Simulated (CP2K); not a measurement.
**A workflow on C2H6ClGaS (SMILES C[S][Ga]([CH3])[Cl])**

We compute a structure relaxation (GFN2-xTB), then the harmonic vibrations of C2H6ClGaS. 

The results are computed with CP2K 2026.2.

2 further runs of the same task are left out: 1 that didn't finish, 1 set aside as unsound or not needed.

### Step 1. The structure to begin with

C2H6ClGaS: 11 atoms, total charge 0, spin state singlet. As SMILES, `C[S][Ga]([CH3])[Cl]`. The shape comes from a force field and isn't a relaxed structure. This is one conformer, not always the lowest. The run starts from this shape.

Bond lengths: C1–S2 1.850 Å, S2–Ga3 2.168 Å, Ga3–C4 1.970 Å, Ga3–Cl5 1.528 Å, C1–H6 1.153 Å, C1–H7 1.073 Å, C1–H8 1.093 Å, C4–H9 1.150 Å, C4–H10 1.040 Å, C4–H11 1.172 Å. Some angles: C1–S2–Ga3 106.5°, S2–Ga3–C4 118.3°, S2–Ga3–Cl5 90.7°, C4–Ga3–Cl5 107.0°, S2–C1–H6 104.4°, S2–C1–H7 108.5°, S2–C1–H8 107.8°, Ga3–C4–H9 116.3°, Ga3–C4–H10 125.8°, Ga3–C4–H11 77.1°.

### Step 2. A geometry optimisation at GFN2-xTB (run 1)

Contents of molecule.inp:

```
&GLOBAL
  PROJECT_NAME molecule
  RUN_TYPE GEO_OPT
  PRINT_LEVEL LOW
&END GLOBAL
&FORCE_EVAL
  METHOD QS
  &DFT
    CHARGE 0
    MULTIPLICITY 1
    ! Quickstep
    &QS
      METHOD XTB
      EPS_DEFAULT 1.0E-10
      &XTB
        GFN_TYPE TBLITE
        &TBLITE
          METHOD GFN2
        &END TBLITE
        CHECK_ATOMIC_CHARGES F
      &END XTB
    &END QS
    ! cluster boundary conditions
    &POISSON
      PERIODIC NONE
      POISSON_SOLVER ANALYTIC
    &END POISSON
    &SCF
      SCF_GUESS ATOMIC
      EPS_SCF 1.0E-07
      MAX_SCF 150
      ADDED_MOS 2
      &DIAGONALIZATION
        ALGORITHM STANDARD
      &END DIAGONALIZATION
      &MIXING
        METHOD DIRECT_P_MIXING
        ALPHA 0.4
      &END MIXING
    &END SCF
    &PRINT
      &MOMENTS
        PERIODIC F
        REFERENCE COM
        MAX_MOMENT 1
      &END MOMENTS
      &MULLIKEN OFF
      &END MULLIKEN
      &HIRSHFELD OFF
      &END HIRSHFELD
    &END PRINT
  &END DFT
  &SUBSYS
    ! box in angstrom
    &CELL
      ABC [angstrom] 16.6 15.2 15.3
      PERIODIC NONE
    &END CELL
    &COORD
      UNIT bohr
      C     -2.6297429     0.0665184     2.3279536
      S     -2.4946275     2.5815549    -0.0961871
      Ga     0.7823466     1.7827676    -2.4220620
      C      2.6887023    -1.3471858    -1.7691616
      Cl     2.2423490     3.9370554    -1.1708743
      H     -4.4009832     0.5421624     3.5046861
      H     -2.8591556    -1.7175721     1.3904605
      H     -0.9204856     0.2063581     3.4797417
      H      2.6208612    -2.1096902     0.2643727
      H      4.2690803    -1.9592680    -2.7646693
      H      0.8252434    -2.0906040    -2.7051429
    &END COORD
    &TOPOLOGY
      &CENTER_COORDINATES
      &END CENTER_COORDINATES
    &END TOPOLOGY
  &END SUBSYS
&END FORCE_EVAL
&MOTION
  &GEO_OPT
    OPTIMIZER BFGS
    MAX_ITER 100
    MAX_FORCE 1.0E-04
    RMS_FORCE 6.7E-05
  &END GEO_OPT
  ! extra output
  &PRINT
    &TRAJECTORY
      &EACH
        GEO_OPT 1
      &END EACH
    &END TRAJECTORY
    &FORCES ON
      &EACH
        GEO_OPT 1
      &END EACH
    &END FORCES
    &RESTART OFF
    &END RESTART
    &RESTART_HISTORY OFF
    &END RESTART_HISTORY
  &END PRINT
&END MOTION
```

The run is started by

```bash
$ OMP_NUM_THREADS=1 cp2k.psmp molecule.inp > molecule.out
```

What it wrote:

```text
CP2K| version string:                                       CP2K version 2026.2
[...]
 GLOBAL| Method name                                                        CP2K
[...]
 GLOBAL| Run type                                                        GEO_OPT
[...]
                             - Atoms:                                         11
[...]
                             - Spherical basis functions:                     41
[...]
 Number of electrons:                                                         30
[...]
  *** SCF run converged in    22 steps ***
[...]
 ENERGY| Total FORCE_EVAL ( QS ) energy [hartree]            -16.008037632912608
[...]
 OPT| Step number                                                              0
[...]
 OPT| Total energy [hartree]                                      -16.0080376329
[...]
 OPT| Step number                                                             63
[...]
 OPT| Total energy [hartree]                                      -16.4122526956
[...]
 OPT| Step number                                                             64
[...]
 OPT| Total energy [hartree]                                      -16.4122527830
[...]
 ***                    GEOMETRY OPTIMIZATION COMPLETED                      ***
[...]
  *** SCF run converged in     1 steps ***
[...]
  Fermi energy:                                                -0.29583799930717
[...]
 TB_DIPOLE| Moment [Debye]         -0.51316081      -3.65862996       0.13868430
 TB_DIPOLE| Derivative [a.u.]       0.00000000       0.00000000       0.00000000
 ENERGY| Total FORCE_EVAL ( QS ) energy [hartree]            -16.412252782986222
[...]
```

Run time: 5.1 s. Hardware: 1 thread of Arm Neoverse N1, shared host; peak memory 0.14 GiB.

Steps, from the record of the run:

```csv
step,energy from the first frame kept (eV),largest force (eV/Å)
1,0.0000,6.7537
4,-2.0116,0.4751
7,-2.0473,0.3689
10,-2.0681,0.4187
13,-2.1031,0.2773
16,-2.1274,0.4824
19,-2.1549,0.1536
22,-2.1677,0.1450
25,-2.1808,0.1513
28,-2.1858,0.1357
31,-2.1911,0.1394
34,-2.1946,0.0636
37,-2.1954,0.0413
40,-2.1965,0.0480
43,-2.1973,0.0380
46,-2.1978,0.0366
49,-2.1983,0.0305
52,-2.1986,0.0215
55,-2.1994,0.0922
58,-2.2002,0.0438
61,-2.2004,0.0145
64,-2.2004,0.0033
65,-2.2004,0.0033
```

After the run. Bond lengths: C1–S2 1.840 Å, S2–Ga3 2.254 Å, Ga3–C4 2.056 Å, Ga3–Cl5 2.097 Å, C1–H6 1.085 Å, C1–H7 1.088 Å, C1–H8 1.086 Å, C4–H9 1.092 Å, C4–H10 1.090 Å, C4–H11 1.092 Å. Some angles: C1–S2–Ga3 100.6°, S2–Ga3–C4 123.1°, S2–Ga3–Cl5 116.0°, C4–Ga3–Cl5 120.9°, S2–C1–H6 106.9°, S2–C1–H7 110.6°, S2–C1–H8 108.8°, Ga3–C4–H9 111.7°, Ga3–C4–H10 107.5°, Ga3–C4–H11 111.2°.

### Step 3. Vibrational wavenumbers at GFN2-xTB (run 2)

Contents of mol.inp:

```
&FORCE_EVAL
   METHOD Quickstep
   &DFT
      CHARGE 0
      MULTIPLICITY 1
      &QS
         METHOD XTB
         EPS_DEFAULT 1.0E-10
         &XTB
            GFN_TYPE TBLITE
            &TBLITE
               METHOD GFN2
            &END TBLITE
            CHECK_ATOMIC_CHARGES F
         &END XTB
      &END QS
      &POISSON
         PERIODIC NONE
         POISSON_SOLVER ANALYTIC
      &END POISSON
      &SCF
         SCF_GUESS ATOMIC
         EPS_SCF 1.0E-08
         MAX_SCF 150
         ADDED_MOS 2
         &DIAGONALIZATION
            ALGORITHM STANDARD
         &END DIAGONALIZATION
         &MIXING
            METHOD DIRECT_P_MIXING
            ALPHA 0.4
         &END MIXING
      &END SCF
      &PRINT
         &MOMENTS
            PERIODIC F
            REFERENCE COM
            MAX_MOMENT 1
         &END MOMENTS
         &MULLIKEN OFF
         &END MULLIKEN
         &HIRSHFELD OFF
         &END HIRSHFELD
      &END PRINT
   &END DFT
   &SUBSYS
      &CELL
         ABC [angstrom] 17 16.2 15.9
         PERIODIC NONE
      &END CELL
      &COORD
         UNIT bohr
         C     12.6514953    13.2253825    16.3646919
         S     13.7689622    16.4430739    15.6704500
         Ga    17.1444703    15.5869392    13.2178028
         C     18.1795697    11.9786130    12.2161780
         Cl    19.2177153    18.7202563    11.9593264
         H     10.6026448    13.2809139    16.3027164
         H     13.3625596    11.8947942    14.9668123
         H     13.2798103    12.6971964    18.2451413
         H     18.3538592    10.7510336    13.8649829
         H     20.0061695    12.0982723    11.2700356
         H     16.8134243    11.1451285    10.9127753
      &END COORD
      &TOPOLOGY
         &CENTER_COORDINATES
         &END CENTER_COORDINATES
      &END TOPOLOGY
   &END SUBSYS
&END FORCE_EVAL

&VIBRATIONAL_ANALYSIS
   DX 0.02
   INTENSITIES T
   NPROC_REP 1
   &PRINT
      &PROGRAM_RUN_INFO ON
      &END PROGRAM_RUN_INFO
   &END PRINT
&END VIBRATIONAL_ANALYSIS

&GLOBAL
   PROJECT_NAME mol
   RUN_TYPE VIBRATIONAL_ANALYSIS
   PRINT_LEVEL LOW
&END GLOBAL
```

The run is started by

```bash
$ OMP_NUM_THREADS=1 cp2k.psmp -i mol.inp -o mol.out
```

What it wrote:

```text
CP2K| version string:                                       CP2K version 2026.2
[...]
 GLOBAL| Method name                                                        CP2K
[...]
 GLOBAL| Run type                                           VIBRATIONAL_ANALYSIS
[...]
                             - Atoms:                                         11
[...]
                             - Spherical basis functions:                     41
[...]
  Dipole moment [Debye]
    X=   -0.00236354 Y=    0.00082652 Z=    0.00002894     Total=     0.00250406
 VIB|
[...]
 VIB|Frequency (cm^-1) -8.2739708133E+00    5.3250821229E+01    8.9651417154E+01
 VIB|IR int (KM/Mole)   2.3050850670E-02    1.1601771495E+00    3.2681103156E-01
[...]
 VIB|Frequency (cm^-1)  2.9513670205E+03    2.9587125025E+03    2.9767731585E+03
 VIB|IR int (KM/Mole)   1.0908923295E+01    7.7280044796E+00    6.2970859586E+00
[...]
 VIB|Frequency (cm^-1)  2.9919538273E+03    3.0346499861E+03    3.0505259748E+03
 VIB|IR int (KM/Mole)   5.5444043575E+00    1.3692605296E+01    1.0505631828E+01
[...]
```

It took 5.7 s on 1 thread of Arm Neoverse N1, shared host; peak memory 0.14 GiB.

### Step 4. Results

| quantity | value |
| --- | --- |
| run 1, GFN2-xTB: total energy at the end | -16.41225 Eh |
| run 1, GFN2-xTB: dipole moment (from atomic charges alone) | 3.70 D |
| run 2, GFN2-xTB: lowest harmonic wavenumber | 8i cm⁻¹ (imaginary) |
| run 2, GFN2-xTB: highest harmonic wavenumber | 3051 cm⁻¹ |

The dipole (run 1, GFN2-xTB) comes from point charges on the atoms alone, without atomic dipoles, so it is partial. The optimisation (run 1, GFN2-xTB) took 64 steps and changed the energy by -10.999 eV. 1 mode is imaginary (lowest 8i cm⁻¹); so small a value may be numerical noise or a very soft motion.
